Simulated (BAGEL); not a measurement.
# CH5GaN2O (SMILES C=[N][Ga]([NH2])[OH]): CASSCF(4,4)/def2-SVP (density fitting with svp-jkfit, 3 states averaged)

Aim: the energy difference between two shapes of CH5GaN2O at CASSCF(4,4)/def2-SVP (density fitting with svp-jkfit, 3 states averaged), from 2 runs. 

Program for the calculation: BAGEL 1.2.2.

4 further runs of the same task are left out: 3 that didn't finish, 1 set aside as unsound or not needed.

## Step 1: The system as given

CH5GaN2O has 10 atoms, charge 0, and is taken as a singlet. As SMILES, `C=[N][Ga]([NH2])[OH]`. The shape comes from GFN2-xTB, which is rough for such elements, and wasn't checked as a minimum. This is one conformer, not always the lowest.

Bond lengths: C1–N2 1.253 Å, N2–Ga3 1.909 Å, Ga3–N4 1.845 Å, Ga3–O5 1.750 Å, C1–H6 1.096 Å, C1–H7 1.092 Å, N4–H8 1.012 Å, N4–H9 1.014 Å, O5–H10 0.954 Å. Some angles: C1–N2–Ga3 120.6°, N2–Ga3–N4 120.0°, N2–Ga3–O5 116.5°, N4–Ga3–O5 123.1°, N2–C1–H6 125.9°, N2–C1–H7 118.4°, Ga3–N4–H8 116.9°, Ga3–N4–H9 119.3°, Ga3–O5–H10 128.3°, H6–C1–H7 115.7°.

## Step 2: A single-point energy at CASSCF(4,4)/def2-SVP (density fitting with svp-jkfit, 3 states averaged)

input.json reads:

```json
{ "bagel": [

{
  "title": "molecule",
  "basis": "svp",
  "df_basis": "svp-jkfit",
  "geometry": [
    { "atom": "C", "xyz": [ -0.11464968,  3.03255690,  3.05069827 ] },
    { "atom": "N", "xyz": [ -0.82620716,  0.84034231,  2.50781775 ] },
    { "atom": "Ga", "xyz": [  0.04108265, -0.64169430, -0.66412535 ] },
    { "atom": "N", "xyz": [ -1.31628873, -3.71835740, -1.58177636 ] },
    { "atom": "O", "xyz": [  1.88957495,  1.19674466, -2.69845332 ] },
    { "atom": "H", "xyz": [  1.02343787,  4.27450380,  1.84510969 ] },
    { "atom": "H", "xyz": [ -0.65414760,  3.81471454,  4.88195626 ] },
    { "atom": "H", "xyz": [ -2.07644996, -4.78064805, -0.18417271 ] },
    { "atom": "H", "xyz": [ -0.32680924, -4.86672507, -2.75440811 ] },
    { "atom": "H", "xyz": [  2.36043801,  0.84856262, -4.40264613 ] }
  ]
},
{ "title": "hf" },
{ "title": "casscf", "nstate": 3, "nact": 4, "nclosed": 30, "maxiter": 200, "natocc": true },
{ "title": "print", "file": "orbitals.molden", "orbitals": true }

]}
```

Run with:

```console
$ BAGEL_NUM_THREADS=1 BAGEL input.json > input.out
```

Log:

```text
* using 1 threads per process

  ===============================================================
  ===============================================================

  *** Geometry ***

  { "atom" : "C", "xyz" : [     -0.114650,      3.032557,      3.050698 ] },
  { "atom" : "N", "xyz" : [     -0.826207,      0.840342,      2.507818 ] },
  { "atom" : "Ga", "xyz" : [      0.041083,     -0.641694,     -0.664125 ] },
  { "atom" : "N", "xyz" : [     -1.316289,     -3.718357,     -1.581776 ] },
  { "atom" : "O", "xyz" : [      1.889575,      1.196745,     -2.698453 ] },
  { "atom" : "H", "xyz" : [      1.023438,      4.274504,      1.845110 ] },
  { "atom" : "H", "xyz" : [     -0.654148,      3.814715,      4.881956 ] },
  { "atom" : "H", "xyz" : [     -2.076450,     -4.780648,     -0.184173 ] },
  { "atom" : "H", "xyz" : [     -0.326809,     -4.866725,     -2.754408 ] },
  { "atom" : "H", "xyz" : [      2.360438,      0.848563,     -4.402646 ] },

  Number of auxiliary basis functions:      662

  Since a DF basis is specified, we compute 2- and 3-index integrals:
    o Being stored without compression. Storage requirement is 0.068 GB

  Number of basis functions:      113
  Number of electrons      :       64

    * METHOD: MOLECULE                             2.34

  *** RHF ***

  === Nuclear Repulsion ===
   354.8167296138

      * DIIS with orbital gradients will be used.

  === RHF iteration (svp) ===
      0      -2147.06280838          0.01913991           0.64
      1      -2147.27490214          0.01252007           1.04
      2      -2147.39578813          0.00122316           0.57
      3      -2147.39749380          0.00055624           0.87
      4      -2147.39777443          0.00011434           0.76
      5      -2147.39779992          0.00005122           0.69
      6      -2147.39780601          0.00002718           0.68
      7      -2147.39780790          0.00000736           0.65
      8      -2147.39780798          0.00000329           0.63
      9      -2147.39780799          0.00000109           0.69
     10      -2147.39780800          0.00000052           1.44
     11      -2147.39780800          0.00000015           1.09
     12      -2147.39780800          0.00000007           0.59
     13      -2147.39780800          0.00000004           0.68
     14      -2147.39780800          0.00000002           0.69
     15      -2147.39780800          0.00000001           0.70
    * SCF iteration converged.

    * Permanent dipole moment:
           (   -0.510768,     0.381827,     0.499844) a.u.

    * METHOD: HF                                  14.59

  ---------------------------
      CASSCF calculation
  ---------------------------

    * nstate   :      3
    * nclosed  :     30
    * nact     :      4
    * nvirt    :     79
  === CASSCF iteration (svp) ===

    * Using the second-order algorithm

      0  0     -2147.39850348     6.59e-03      0.31
      0  1     -2147.16002567     0.00e+00      0.31
      0  2     -2147.11033981     0.00e+00      0.31

      1  0     -2147.38863344     1.32e-03      4.53
      1  1     -2147.23842064     0.00e+00      4.53
      1  2     -2147.14328758     0.00e+00      4.53

      2  0     -2147.39102441     8.49e-05      5.01
      2  1     -2147.23746249     0.00e+00      5.01
      2  2     -2147.14741581     0.00e+00      5.01

      3  0     -2147.39103794     1.04e-05      4.77
      3  1     -2147.23745610     0.00e+00      4.77
      3  2     -2147.14745363     0.00e+00      4.77

      4  0     -2147.39104485     4.44e-06      4.48
      4  1     -2147.23745827     0.00e+00      4.48
      4  2     -2147.14744703     0.00e+00      4.48

      5  0     -2147.39104793     2.84e-06      5.71
      5  1     -2147.23746194     0.00e+00      5.71
      5  2     -2147.14744106     0.00e+00      5.71

      6  0     -2147.39104989     1.93e-06      5.23
      6  1     -2147.23746464     0.00e+00      5.23
      6  2     -2147.14743674     0.00e+00      5.23

      7  0     -2147.39105123     1.32e-06      4.28
      7  1     -2147.23746653     0.00e+00      4.28
      7  2     -2147.14743369     0.00e+00      4.28

      8  0     -2147.39105214     9.09e-07      4.55
      8  1     -2147.23746783     0.00e+00      4.55
      8  2     -2147.14743155     0.00e+00      4.55

      9  0     -2147.39105277     6.24e-07      5.09
      9  1     -2147.23746873     0.00e+00      5.09
      9  2     -2147.14743005     0.00e+00      5.09

     10  0     -2147.39105321     4.28e-07      4.33
     10  1     -2147.23746935     0.00e+00      4.33
     10  2     -2147.14742902     0.00e+00      4.33

     11  0     -2147.39105351     2.94e-07      4.99
     11  1     -2147.23746977     0.00e+00      4.99
     11  2     -2147.14742830     0.00e+00      4.99

     12  0     -2147.39105371     2.02e-07      4.81
     12  1     -2147.23747006     0.00e+00      4.81
     12  2     -2147.14742781     0.00e+00      4.81

     13  0     -2147.39105385     1.38e-07      4.67
     13  1     -2147.23747026     0.00e+00      4.67
     13  2     -2147.14742747     0.00e+00      4.67

     14  0     -2147.39105395     9.50e-08      4.95
     14  1     -2147.23747040     0.00e+00      4.95
     14  2     -2147.14742724     0.00e+00      4.95

     15  0     -2147.39105401     6.52e-08      5.39
     15  1     -2147.23747050     0.00e+00      5.39
     15  2     -2147.14742708     0.00e+00      5.39

     16  0     -2147.39105406     4.48e-08      4.77
     16  1     -2147.23747056     0.00e+00      4.77
     16  2     -2147.14742697     0.00e+00      4.77

     17  0     -2147.39105409     3.07e-08      6.61
     17  1     -2147.23747061     0.00e+00      6.61
     17  2     -2147.14742689     0.00e+00      6.61

     18  0     -2147.39105411     2.11e-08      4.57
     18  1     -2147.23747064     0.00e+00      4.57
     18  2     -2147.14742684     0.00e+00      4.57

     19  0     -2147.39105413     1.45e-08      5.09
     19  1     -2147.23747066     0.00e+00      5.09
     19  2     -2147.14742681     0.00e+00      5.09

     20  0     -2147.39105414     9.94e-09      3.53
     20  1     -2147.23747067     0.00e+00      3.53
     20  2     -2147.14742678     0.00e+00      3.53

    * Second-order optimization converged. *

     guess   0:   closed 11..                 open ....
     guess   1:   closed 1...                 open .11.
     guess   2:   closed .1..                 open 1.1.

  === FCI iteration ===

      0  0     -2147.39025412     3.52e-03      0.00
      0  1     -2147.15678407     1.50e-02      0.00
      0  2     -2147.08447751     1.39e-02      0.00

      1  0     -2147.39101529     8.38e-04      0.00
      1  1     -2147.23424572     7.50e-03      0.00
      1  2     -2147.13883858     1.39e-02      0.00

      2  0     -2147.39105387     7.33e-05      0.00
      2  1     -2147.23694879     2.08e-03      0.00
      2  2     -2147.14635432     3.50e-03      0.00

      3  0     -2147.39105413     1.40e-05      0.00
      3  1     -2147.23746284     3.05e-04      0.00
      3  2     -2147.14720270     1.04e-03      0.00

      4  0     -2147.39105414     5.76e-07      0.00
      4  1     -2147.23747060     3.00e-05      0.00
      4  2     -2147.14741793     2.78e-04      0.00

      5  0     -2147.39105414     1.10e-08      0.00
      5  1     -2147.23747067     2.43e-06      0.00
      5  2     -2147.14742674     2.25e-05      0.00

      6  0 *   -2147.39105414     1.22e-15      0.00
      6  1 *   -2147.23747067     1.18e-15      0.00
      6  2 *   -2147.14742678     1.79e-15      0.00

     * ci vector, state   0, <S^2> = 0.0000
       22..    -0.9978039013

     * ci vector, state   1, <S^2> = 0.0000
       2ba.    -0.3721745807
       2ab.    -0.3721745807
       b2a.    -0.3521316377
       a2b.    -0.3521316377
       2b.a     0.3454746852
       2a.b     0.3454746852
       b2.a     0.3405593402
       a2.b     0.3405593402

     * ci vector, state   2, <S^2> = -0.0000
       2ab.     0.3851868130
       2ba.     0.3851868130
       2b.a     0.3571189909
       2a.b     0.3571189909
       b2a.    -0.3545264305
       a2b.    -0.3545264305
       b2.a    -0.3077198780
       a2.b    -0.3077198780
       22..    -0.0537737051

    * METHOD: CASSCF                              99.83

    * METHOD: PRINT                                0.06

  ===============================================================
```

It took 2 min on 1 thread of Intel Xeon at 2.50GHz (Skylake/Cascade Lake), shared host; peak memory 0.24 GiB.

The roots found:

```tsv
excited state	energy (eV)
1	4.179
2	6.629
```

## Step 3: The distorted shape, same level

job.json reads:

```json
{ "bagel" : [

{
  "title" : "molecule",
  "basis" : "svp",
  "df_basis" : "svp-jkfit",
  "geometry" : [
    { "atom" : "C", "xyz" : [ -0.17643239,  3.03825631,  3.10252967 ] },
    { "atom" : "N", "xyz" : [ -0.81367450,  0.82675329,  2.36453871 ] },
    { "atom" : "Ga", "xyz" : [  0.06771456, -0.64524887, -0.53349803 ] },
    { "atom" : "N", "xyz" : [ -1.31377351, -3.70224560, -1.62482432 ] },
    { "atom" : "O", "xyz" : [  1.86645982,  1.13604665, -2.68234340 ] },
    { "atom" : "H", "xyz" : [  1.13464637,  4.24458377,  1.78869381 ] },
    { "atom" : "H", "xyz" : [ -0.59474216,  3.83024620,  4.84333215 ] },
    { "atom" : "H", "xyz" : [ -2.05260729, -4.79013636, -0.26450119 ] },
    { "atom" : "H", "xyz" : [ -0.29466877, -4.94238215, -2.75508841 ] },
    { "atom" : "H", "xyz" : [  2.32234302,  0.88550865, -4.35118889 ] }
  ]
},
{
  "title" : "hf"
},
{
  "title" : "casscf",
  "nstate" : 3,
  "nact" : 4,
  "nclosed" : 30,
  "maxiter" : 200,
  "natocc" : true
},
{
  "title" : "print",
  "file" : "orbitals.molden",
  "orbitals" : true
}

]}
```

Run with:

```console
$ BAGEL_NUM_THREADS=1 BAGEL job.json > job.out
```

Log:

```text
* using 1 threads per process

  ===============================================================
  ===============================================================

  *** Geometry ***

  { "atom" : "C", "xyz" : [     -0.176432,      3.038256,      3.102530 ] },
  { "atom" : "N", "xyz" : [     -0.813674,      0.826753,      2.364539 ] },
  { "atom" : "Ga", "xyz" : [      0.067715,     -0.645249,     -0.533498 ] },
  { "atom" : "N", "xyz" : [     -1.313774,     -3.702246,     -1.624824 ] },
  { "atom" : "O", "xyz" : [      1.866460,      1.136047,     -2.682343 ] },
  { "atom" : "H", "xyz" : [      1.134646,      4.244584,      1.788694 ] },
  { "atom" : "H", "xyz" : [     -0.594742,      3.830246,      4.843332 ] },
  { "atom" : "H", "xyz" : [     -2.052607,     -4.790136,     -0.264501 ] },
  { "atom" : "H", "xyz" : [     -0.294669,     -4.942382,     -2.755088 ] },
  { "atom" : "H", "xyz" : [      2.322343,      0.885509,     -4.351189 ] },

  Number of auxiliary basis functions:      662

  Since a DF basis is specified, we compute 2- and 3-index integrals:
    o Being stored without compression. Storage requirement is 0.068 GB

  Number of basis functions:      113
  Number of electrons      :       64

    * METHOD: MOLECULE                             2.17

  *** RHF ***

  === Nuclear Repulsion ===
   358.4518771726

      * DIIS with orbital gradients will be used.

  === RHF iteration (svp) ===
      0      -2147.04542544          0.01923751           0.70
      1      -2147.25942583          0.01260990           0.83
      2      -2147.38188911          0.00120387           0.97
      3      -2147.38359222          0.00054690           0.74
      4      -2147.38386521          0.00011941           0.66
      5      -2147.38389359          0.00005688           0.68
      6      -2147.38390057          0.00002907           0.45
      7      -2147.38390273          0.00000836           0.70
      8      -2147.38390282          0.00000345           0.69
      9      -2147.38390284          0.00000124           0.61
     10      -2147.38390284          0.00000060           0.89
     11      -2147.38390284          0.00000019           0.64
     12      -2147.38390284          0.00000009           0.71
     13      -2147.38390284          0.00000004           0.68
     14      -2147.38390284          0.00000002           0.72
     15      -2147.38390284          0.00000001           0.62
    * SCF iteration converged.

    * Permanent dipole moment:
           (   -0.526097,     0.226892,     0.048439) a.u.

    * METHOD: HF                                  13.45

  ---------------------------
      CASSCF calculation
  ---------------------------

    * nstate   :      3
    * nclosed  :     30
    * nact     :      4
    * nvirt    :     79
  === CASSCF iteration (svp) ===

    * Using the second-order algorithm

      0  0     -2147.38450096     6.50e-03      0.27
      0  1     -2147.17324348     0.00e+00      0.27
      0  2     -2147.09879650     0.00e+00      0.27

      1  0     -2147.37513336     7.95e-04      4.49
      1  1     -2147.23826641     0.00e+00      4.49
      1  2     -2147.13413637     0.00e+00      4.49

      2  0     -2147.37729325     7.02e-05      5.95
      2  1     -2147.23872749     0.00e+00      5.95
      2  2     -2147.13542246     0.00e+00      5.95

      3  0     -2147.37740189     3.53e-05      4.42
      3  1     -2147.23885982     0.00e+00      4.42
      3  2     -2147.13527160     0.00e+00      4.42

      4  0     -2147.37744936     2.61e-05      6.35
      4  1     -2147.23890802     0.00e+00      6.35
      4  2     -2147.13521453     0.00e+00      6.35

      5  0     -2147.37747942     1.94e-05      6.04
      5  1     -2147.23894453     0.00e+00      6.04
      5  2     -2147.13516868     0.00e+00      6.04

      6  0     -2147.37750101     1.43e-05      4.34
      6  1     -2147.23897212     0.00e+00      4.34
      6  2     -2147.13513060     0.00e+00      4.34

      7  0     -2147.37751673     1.05e-05      4.42
      7  1     -2147.23899264     0.00e+00      4.42
      7  2     -2147.13510027     0.00e+00      4.42

      8  0     -2147.37752817     7.67e-06      5.30
      8  1     -2147.23900775     0.00e+00      5.30
      8  2     -2147.13507685     0.00e+00      5.30

      9  0     -2147.37753647     5.59e-06      5.49
      9  1     -2147.23901881     0.00e+00      5.49
      9  2     -2147.13505914     0.00e+00      5.49

     10  0     -2147.37754248     4.06e-06      6.24
     10  1     -2147.23902688     0.00e+00      6.24
     10  2     -2147.13504592     0.00e+00      6.24

     11  0     -2147.37754684     2.95e-06      5.25
     11  1     -2147.23903274     0.00e+00      5.25
     11  2     -2147.13503616     0.00e+00      5.25

     12  0     -2147.37754999     2.13e-06      4.35
     12  1     -2147.23903700     0.00e+00      4.35
     12  2     -2147.13502899     0.00e+00      4.35

     13  0     -2147.37755226     1.54e-06      5.29
     13  1     -2147.23904008     0.00e+00      5.29
     13  2     -2147.13502376     0.00e+00      5.29

     14  0     -2147.37755391     1.12e-06      5.23
     14  1     -2147.23904231     0.00e+00      5.23
     14  2     -2147.13501995     0.00e+00      5.23

     15  0     -2147.37755510     8.08e-07      5.38
     15  1     -2147.23904392     0.00e+00      5.38
     15  2     -2147.13501718     0.00e+00      5.38

     16  0     -2147.37755596     5.84e-07      5.01
     16  1     -2147.23904509     0.00e+00      5.01
     16  2     -2147.13501517     0.00e+00      5.01

     17  0     -2147.37755658     4.22e-07      4.42
     17  1     -2147.23904594     0.00e+00      4.42
     17  2     -2147.13501372     0.00e+00      4.42

     18  0     -2147.37755702     3.05e-07      5.55
     18  1     -2147.23904654     0.00e+00      5.55
     18  2     -2147.13501266     0.00e+00      5.55

     19  0     -2147.37755735     2.20e-07      4.49
     19  1     -2147.23904698     0.00e+00      4.49
     19  2     -2147.13501190     0.00e+00      4.49

     20  0     -2147.37755758     1.59e-07      4.45
     20  1     -2147.23904730     0.00e+00      4.45
     20  2     -2147.13501135     0.00e+00      4.45

     21  0     -2147.37755775     1.15e-07      4.28
     21  1     -2147.23904753     0.00e+00      4.28
     21  2     -2147.13501096     0.00e+00      4.28

     22  0     -2147.37755787     8.28e-08      4.39
     22  1     -2147.23904770     0.00e+00      4.39
     22  2     -2147.13501067     0.00e+00      4.39

     23  0     -2147.37755796     5.98e-08      4.85
     23  1     -2147.23904782     0.00e+00      4.85
     23  2     -2147.13501046     0.00e+00      4.85

     24  0     -2147.37755802     4.32e-08      4.54
     24  1     -2147.23904790     0.00e+00      4.54
     24  2     -2147.13501031     0.00e+00      4.54

     25  0     -2147.37755807     3.12e-08      5.62
     25  1     -2147.23904797     0.00e+00      5.62
     25  2     -2147.13501020     0.00e+00      5.62

     26  0     -2147.37755810     2.25e-08      4.13
     26  1     -2147.23904801     0.00e+00      4.13
     26  2     -2147.13501013     0.00e+00      4.13

     27  0     -2147.37755813     1.62e-08      4.36
     27  1     -2147.23904804     0.00e+00      4.36
     27  2     -2147.13501007     0.00e+00      4.36

     28  0     -2147.37755814     1.17e-08      4.02
     28  1     -2147.23904807     0.00e+00      4.02
     28  2     -2147.13501003     0.00e+00      4.02

     29  0     -2147.37755816     8.47e-09      3.58
     29  1     -2147.23904808     0.00e+00      3.58
     29  2     -2147.13501000     0.00e+00      3.58

    * Second-order optimization converged. *

     guess   0:   closed 11..                 open ....
     guess   1:   closed .1..                 open 1.1.
     guess   2:   closed 1...                 open .11.

  === FCI iteration ===

      0  0     -2147.37576126     4.97e-03      0.00
      0  1     -2147.17007491     1.49e-02      0.00
      0  2     -2147.09292133     1.26e-02      0.00

      1  0     -2147.37751203     8.70e-04      0.00
      1  1     -2147.23649424     5.00e-03      0.00
      1  2     -2147.12917951     9.02e-03      0.00

      2  0     -2147.37755630     2.16e-04      0.00
      2  1     -2147.23836899     3.08e-03      0.00
      2  2     -2147.13473872     2.15e-03      0.00

      3  0     -2147.37755813     2.01e-05      0.00
      3  1     -2147.23903473     3.52e-04      0.00
      3  2     -2147.13498958     3.30e-04      0.00

      4  0     -2147.37755815     1.64e-06      0.00
      4  1     -2147.23904619     1.56e-04      0.00
      4  2     -2147.13500722     1.43e-04      0.00

      5  0     -2147.37755816     5.18e-08      0.00
      5  1     -2147.23904808     7.41e-06      0.00
      5  2     -2147.13500998     1.50e-05      0.00

      6  0 *   -2147.37755816     2.79e-15      0.00
      6  1 *   -2147.23904808     1.71e-15      0.00
      6  2 *   -2147.13501000     1.91e-15      0.00

     * ci vector, state   0, <S^2> = 0.0000
       22..     0.9924170745
       2ba.    -0.0566770409
       2ab.    -0.0566770409

     * ci vector, state   1, <S^2> = 0.0000
       a2b.     0.4438767585
       b2a.     0.4438767585
       a2.b    -0.3496670619
       b2.a    -0.3496670619
       2ab.     0.3309313750
       2ba.     0.3309313750
       2a.b    -0.2529805765
       2b.a    -0.2529805765
       bbaa     0.0566454224
       aabb     0.0566454224

     * ci vector, state   2, <S^2> = -0.0000
       2ab.    -0.4640036475
       2ba.    -0.4640036475
       2b.a    -0.3423382502
       2a.b    -0.3423382502
       b2a.     0.3252465771
       a2b.     0.3252465771
       a2.b     0.2218344405
       b2.a     0.2218344405
       22..    -0.1160201849

    * METHOD: CASSCF                             144.16

    * METHOD: PRINT                                0.09

  ===============================================================
```

Run time: 2.7 min. Hardware: 1 thread of Intel Xeon at 2.50GHz (Skylake/Cascade Lake), shared host; peak memory 0.24 GiB.

The roots found:

```tsv
excited state	energy (eV)
1	3.769
2	6.600
```

## Step 4: Outcome

Level: CASSCF(4,4)/def2-SVP (density fitting with svp-jkfit, 3 states averaged).

| quantity | value |
| --- | --- |
| first shape: energy of the lowest of 3 roots | -2147.39105 Eh |
| first shape: lowest excitation energy within this active space | 4.18 eV |
| distorted shape: energy of the lowest of 3 roots | -2147.37756 Eh |
| distorted shape: lowest excitation energy within this active space | 3.77 eV |
| energy change with the atoms displaced | 0.367 eV |

**Reading.** With the atoms displaced the energy rises by 0.37 eV (8.5 kcal/mol). The first shape isn't relaxed at this level, so the change isn't measured from a minimum. The orbitals (first shape) are averaged over several states, so each root lies above its own optimum (it can stand above Hartree-Fock), and forces and dipoles share that bias. The orbitals (distorted shape) are averaged over several states, so each root lies above its own optimum (it can stand above Hartree-Fock), and forces and dipoles share that bias.
